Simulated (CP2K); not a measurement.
# HfN3H6F (SMILES [NH2][Hf]([NH2])([NH2])[F]): IPEA1-xTB

Aim: the energy change on altering one bond length of HfN3H6F at IPEA1-xTB, from 2 runs. 

The results are computed with CP2K 2026.2.

5 further runs of the same task are left out: 4 that didn't finish, 1 set aside as unsound or not needed.

### 1 Starting point

HfN3H6F has 11 atoms, charge 0, and is taken as a singlet. SMILES: `[NH2][Hf]([NH2])([NH2])[F]`. Geometry: a GFN2-xTB relaxation, a rough one for these elements and not checked as a minimum. This is one conformer, not always the lowest.

Bond lengths: N1–Hf2 2.021 Å, Hf2–N3 2.029 Å, Hf2–N4 2.025 Å, Hf2–F5 1.920 Å, N1–H6 1.022 Å, N1–H7 1.025 Å, N3–H8 1.021 Å, N3–H9 1.020 Å, N4–H10 1.024 Å, N4–H11 1.019 Å. Some angles: N1–Hf2–N3 108.2°, N1–Hf2–N4 117.7°, N1–Hf2–F5 99.4°, N3–Hf2–N4 112.7°, N3–Hf2–F5 119.2°, N4–Hf2–F5 99.3°, Hf2–N1–H6 119.8°, Hf2–N1–H7 108.5°, Hf2–N3–H8 119.7°, Hf2–N3–H9 121.0°.

### 2 A single-point energy at IPEA1-xTB

molecule.pdb reads:

```
HETATM    1 N    MOL A   1      -1.643   0.903  -0.273  1.00  0.00           N
HETATM    2 Hf   MOL A   1       0.241   0.241   0.041  1.00  0.00          HF
HETATM    3 N    MOL A   1       0.267  -0.786   1.791  1.00  0.00           N
HETATM    4 N    MOL A   1       1.151  -0.759  -1.467  1.00  0.00           N
HETATM    5 F    MOL A   1       1.184   1.909  -0.079  1.00  0.00           F
HETATM    6 H    MOL A   1      -2.354   0.772   0.450  1.00  0.00           H
HETATM    7 H    MOL A   1      -1.609   1.913  -0.446  1.00  0.00           H
HETATM    8 H    MOL A   1       0.954  -1.528   1.931  1.00  0.00           H
HETATM    9 H    MOL A   1      -0.596  -1.133   2.210  1.00  0.00           H
HETATM   10 H    MOL A   1       1.671  -0.098  -2.052  1.00  0.00           H
HETATM   11 H    MOL A   1       0.734  -1.434  -2.107  1.00  0.00           H
END
```

molecule.inp reads:

```
&GLOBAL
  PROJECT molecule
  RUN_TYPE ENERGY
  PRINT_LEVEL MEDIUM
&END

&FORCE_EVAL
  METHOD Quickstep
  &DFT
    &QS
      METHOD XTB
      EPS_DEFAULT 1.0E-10
      &XTB
        GFN_TYPE TBLITE
        &TBLITE
          METHOD IPEA1
        &END
        CHECK_ATOMIC_CHARGES F
      &END
    &END
    &POISSON
      PERIODIC NONE
      POISSON_SOLVER ANALYTIC
    &END
    &SCF
      SCF_GUESS ATOMIC
      EPS_SCF 1.0E-06
      MAX_SCF 150
      ADDED_MOS 2
      &DIAGONALIZATION
        ALGORITHM STANDARD
      &END
      &MIXING
        METHOD DIRECT_P_MIXING
        ALPHA 0.4
      &END
      &SMEAR ON
        METHOD FERMI_DIRAC
        ELECTRONIC_TEMPERATURE [K] 300
      &END
    &END
    &PRINT
      &MOMENTS
        PERIODIC F
        REFERENCE COM
        MAX_MOMENT 1
      &END
      &MO ON
        ENERGIES T
        OCCUPATION_NUMBERS T
        NDIGITS 6
        &EACH
          QS_SCF 0
        &END
        ADD_LAST NUMERIC
      &END
      &HIRSHFELD OFF
      &END
    &END
  &END
  &SUBSYS
    &CELL
      ABC 16 15.4 16.3
      PERIODIC NONE
    &END
    &TOPOLOGY
      COORD_FILE_NAME molecule.pdb
      COORD_FILE_FORMAT PDB
      CONN_FILE_FORMAT OFF
      &CENTER_COORDINATES
      &END
    &END
  &END
&END
```

Launch:

```
$ OMP_NUM_THREADS=1 cp2k.psmp -i molecule.inp > molecule.out 2>&1
```

The program printed:

```text
CP2K| version string:                                       CP2K version 2026.2
 CP2K| Input file name                                              molecule.inp

 GLOBAL| Basis set file name                                           BASIS_SET
 GLOBAL| Potential file name                                           POTENTIAL
 GLOBAL| Coordinate file name                                       molecule.pdb
 GLOBAL| Method name                                                        CP2K
 GLOBAL| Project name                                                   molecule
 GLOBAL| Run type                                                         ENERGY
 GLOBAL| FFT library                                                       FFTW3
 GLOBAL| Diagonalization library                                       ScaLAPACK
 GLOBAL| Global print level                                               MEDIUM
 GLOBAL| Total number of message passing processes                             1
 GLOBAL| Number of threads for this process                                    1
 GLOBAL| CPU model name                                                  UNKNOWN

 CELL| Volume [angstrom^3]:                                          4016.320000
 CELL| Vector a [angstrom]:      16.000     0.000     0.000   |a| =    16.000000
 CELL| Vector b [angstrom]:       0.000    15.400     0.000   |b| =    15.400000
 CELL| Vector c [angstrom]:       0.000     0.000    16.300   |c| =    16.300000
 CELL| Angle (b,c), alpha [degree]:                                    90.000000
 CELL| Angle (a,c), beta  [degree]:                                    90.000000
 CELL| Angle (a,b), gamma [degree]:                                    90.000000
 CELL| Numerically orthorhombic:                                             YES
 CELL| Periodicity                                                          NONE

                  #####   #####        #     #   #     #       #
                 #     # #     #      #    ##### #     #   # #####  ####
                 #     # #           #       #   ###   #       #   #    #
                 #     #  #####     #        #   #  #  #   #   #   ######
                 #   # #       #   #         #   #   # #   #   #   #
                 #    #  #     #  #          #   #  #  # # #   #    #   #
                  #### #  #####  #           #   ###   ##  #   #     ###

                                   IPEA1-xTB
                                 Version 0.0

 xTB| Parameter file                                             xTB1_parameters
 xTB| Basis expansion STO-NG                                                   6
 xTB| Basis expansion STO-NG for Hydrogen                                      4
 xTB| Repulsive pair potential accuracy                               0.1000E-09
 xTB| Repulsive enhancement factor                                      0.000000
 xTB| Halogen interaction potential                                            T
 xTB| Halogen interaction potential cutoff radius                         20.000
 xTB| Nonbonded interactions                                                   F
 xTB| vdW potential type:                                              DFTD3(BJ)
 xTB| D3 Dispersion: Parameter                                         dftd3.dat
 xTB| Huckel constants ks kp kd                        1.850     2.250     2.000
 xTB| Huckel constants ksp k2sh                                  2.080     2.850
 xTB| Mataga-Nishimoto exponent                                            2.000
 xTB| Repulsion potential exponent                                         1.500
 xTB| Coordination number scaling kcn(s) kcn(p) kc     0.006    -0.003    -0.005
 xTB| Electronegativity scaling                                           -0.007
 xTB| Halogen potential scaling kxr kx2                          1.300     0.440
 xTB| SCC mixer:                                                       AUTO
 xTB| tblite accuracy:                                                 1.000E+00
 xTB| tblite SCC mixer damping:                                            0.400
 xTB| tblite SCC mixer iterations:                                           250
 xTB| tblite SCC mixer memory:                                               250
 xTB| tblite SCC mixer solver:                                         GVD
 xTB| tblite SCC mixer omega0:                                         1.000E-02
 xTB| tblite SCC mixer min weight:                                     1.000E+00
 xTB| tblite SCC mixer max weight:                                     1.000E+05
 xTB| tblite SCC mixer weight factor:                                  1.000E-02

 ATOMIC KIND INFORMATION

  1. Atomic kind: N                                     Number of atoms:       3

     Orbital Basis Set                                                 N _STO-9G

       Number of orbital shell sets:                                           3
       Number of orbital shells:                                               3
       Number of primitive Cartesian functions:                               21
       Number of Cartesian basis functions:                                    5
       Number of spherical basis functions:                                    5
       Norm type:                                                              3

     AE Potential information for                                       Nitrogen
       Gaussian exponent of the core charge distribution:               3.555556
       Electronic configuration (s p d ...):                       2   3   0   0

  2. Atomic kind: HF                                    Number of atoms:       1

[... 114 lines left out ...]
  Step     Update method      Time    Convergence         Total energy    Change
[... 49 lines left out ...]
    49 TBLite/Diag 0.40E+00    0.0     0.00000107       -21.3616026578 -1.14E-08
    50 TBLite/Diag 0.40E+00    0.0     0.00000312       -21.3616024636  1.94E-07
    51 TBLite/Diag 0.40E+00    0.0     0.00000058       -21.3616024297  3.39E-08

  *** SCF run converged in    51 steps ***

  Core Hamiltonian energy:                                    -21.77631738022886
  Repulsive potential energy:                                   0.19465432778157
  Electrostatic energy:                                         0.22310110131106
  Self-consistent dispersion energy:                            0.00000000000000
  Non-self consistent dispersion energy:                       -0.00304047861193
  Correction for halogen bonding:                               0.00000000000000
  Electronic entropic energy:                                  -0.00000000000000
  Fermi energy:                                                -0.30828168171789

  Total energy:                                               -21.36160242974816
  Total energy (extrapolated to T->0):                        -21.36160242974816

 MULLIKEN POPULATION ANALYSIS

  # Atom   Element   Kind        Atomic population                    Net charge
       1     N          1                 5.457532                     -0.457532
       3     N          1                 5.462048                     -0.462048
       4     N          1                 5.457857                     -0.457857
[... 7 lines of this table left out ...]
      11     H          4                 0.862039                      0.137961
 # Total charge                          32.000000                     -0.000000

 TB_DIPOLE| Dipole type                                             non-periodic
 TB_DIPOLE| Ref. Point [Bohr]      16.23373609      14.71636575      15.35410339
 TB_DIPOLE| Moment [a.u.]          -0.69208524      -0.99872887       0.08958992
 TB_DIPOLE| Moment [Debye]         -1.75910506      -2.53851534       0.22771484
 TB_DIPOLE| Derivative [a.u.]       0.00000000       0.00000000       0.00000000

 MO| EIGENVALUES AND OCCUPATION NUMBERS
 MO|
 MO|  Index      Eigenvalue [a.u.]        Eigenvalue [eV]             Occupation
 MO|      1              -0.919972             -25.033715               2.000000
 MO|      2              -0.882605             -24.016898               2.000000
 MO|      3              -0.866628             -23.582142               2.000000
[... 37 lines of this table left out ...]
 MO|     41              17.712023             481.968664               0.000000
 MO| Sum:                                                              32.000000
 MO| E(Fermi):           -0.308282 a.u.         -8.388771 eV
 MO| Band gap:            0.092120 a.u.          2.506706 eV

 ENERGY| Total FORCE_EVAL ( QS ) energy [hartree]            -21.361602429748164

 MEMORY| Estimated peak process memory [MiB]                                 143

 -------------------------------------------------------------------------------
 ----                             MULTIGRID INFO                            ----
 -------------------------------------------------------------------------------
 total grid count     :          4830              cutoff [a.u.]            1.00

 -------------------------------------------------------------------------------
 -                                                                             -
 -                                T I M I N G                                  -
 -                                                                             -
 -------------------------------------------------------------------------------
 SUBROUTINE                       CALLS  ASD         SELF TIME        TOTAL TIME
                                MAXIMUM       AVERAGE  MAXIMUM  AVERAGE  MAXIMUM
 CP2K                                 1  1.0    0.002    0.002    0.081    0.081
 qs_energies                          1  2.0    0.000    0.000    0.073    0.073
 scf_env_do_scf                       1  3.0    0.000    0.000    0.069    0.069
 scf_env_do_scf_inner_loop           51  4.0    0.003    0.003    0.069    0.069
 qs_scf_new_mos                      51  5.0    0.000    0.000    0.057    0.057
 calculate_dm_sparse                 52  6.0    0.000    0.000    0.028    0.028
 cp_dbcsr_plus_fm_fm_t               52  7.0    0.000    0.000    0.028    0.028
 dbcsr_multiply_generic              52  8.0    0.001    0.001    0.020    0.020
 eigensolver                         52  6.0    0.001    0.001    0.013    0.013
 copy_dbcsr_to_fm                   103  6.5    0.001    0.001    0.011    0.011
 make_m2s                           104  9.0    0.001    0.001    0.010    0.010
 dbcsr_complete_redistribute        207  8.2    0.006    0.006    0.010    0.010
 qs_diis_b_step                      50  6.0    0.000    0.000    0.010    0.010
 cp_fm_syevd                         52  7.0    0.010    0.010    0.010    0.010
 copy_fm_to_dbcsr                   104  8.0    0.000    0.000    0.006    0.006
 -------------------------------------------------------------------------------

 -------------------------------------------------------------------------------
```

It took 0.28 s on 1 thread of Arm Neoverse V2, shared host.

[end of part 1 of 2]
